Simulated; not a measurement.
# TaZn2: the cost of one run

Method: DFT PBE, scalar-relativistic, plane waves, PAW.

**1. Starting point**

Symmetry: Fm-3m, No. 225, cubic system. Conventional cell: a = 5.639 Å, b = 5.639 Å, c = 5.639 Å, α = 90.00°, β = 90.00°, γ = 90.00°. Ta (site symmetry m-3m) has 8 Zn at 2.44 Å as nearest neighbours. Around Zn (site symmetry -43m) lie 4 Ta at 2.44 Å.

As a file:

```cif
data_structure
_symmetry_space_group_name_H-M 'P 1'
_symmetry_Int_Tables_number 1
_cell_length_a 3.9876
_cell_length_b 3.9876
_cell_length_c 3.9876
_cell_angle_alpha 60.000
_cell_angle_beta 60.000
_cell_angle_gamma 60.000
_cell_volume 44.83
loop_
_atom_site_label
_atom_site_type_symbol
_atom_site_fract_x
_atom_site_fract_y
_atom_site_fract_z
_atom_site_occupancy
Ta1 Ta 0.00000 0.00000 0.00000 1
Zn1 Zn 0.25000 0.25000 0.25000 1
Zn2 Zn 0.75000 0.75000 0.75000 1
```

This is candidate A: fluorite type (Fm-3m, No. 225).

(A quick probe on a coarse mesh, which set the mesh and smearing, is not shown.)

**3. A loose first relaxation (candidate A)**

Contents of input.yaml:

```yaml
crystal:
  lattice:
    - [0.0, 2.8196513715, 2.8196513715]
    - [2.8196513715, 0.0, 2.8196513715]
    - [2.8196513715, 2.8196513715, 0.0]
  atoms:
    - { symbol: Ta, position: [0.0, 0.0, 0.0] }
    - { symbol: Zn, position: [0.25, 0.25, 0.25] }
    - { symbol: Zn, position: [0.75, 0.75, 0.75] }
basis:
  ecutwfc: 420
kpoints:
  mp_grid: { grid: [6, 6, 6] }
hamiltonian:
  xc: pbe
scf:
  occupations: { method: gaussian, width: 0.1 }
  lower_state_search: "off"
output:
  forces: true
  stress: true
  eigenvalues: true
relax:
  adjacent_minimum: "off"
  f_tol: 0.04
  max_steps: 70
  cell: { stress_tol: 0.4 }
```

The run is started by

```
dft run input.yaml --threads 1 --pin off --max-ram 2560MiB --backend cpu --events-out ev --progress --plain --runs-dir out
```

**Question.** How long does this run take on 1 thread of Arm Neoverse V2, shared host, and how much memory does it need?

About 6.7 s, with a peak of 0.33 GiB.
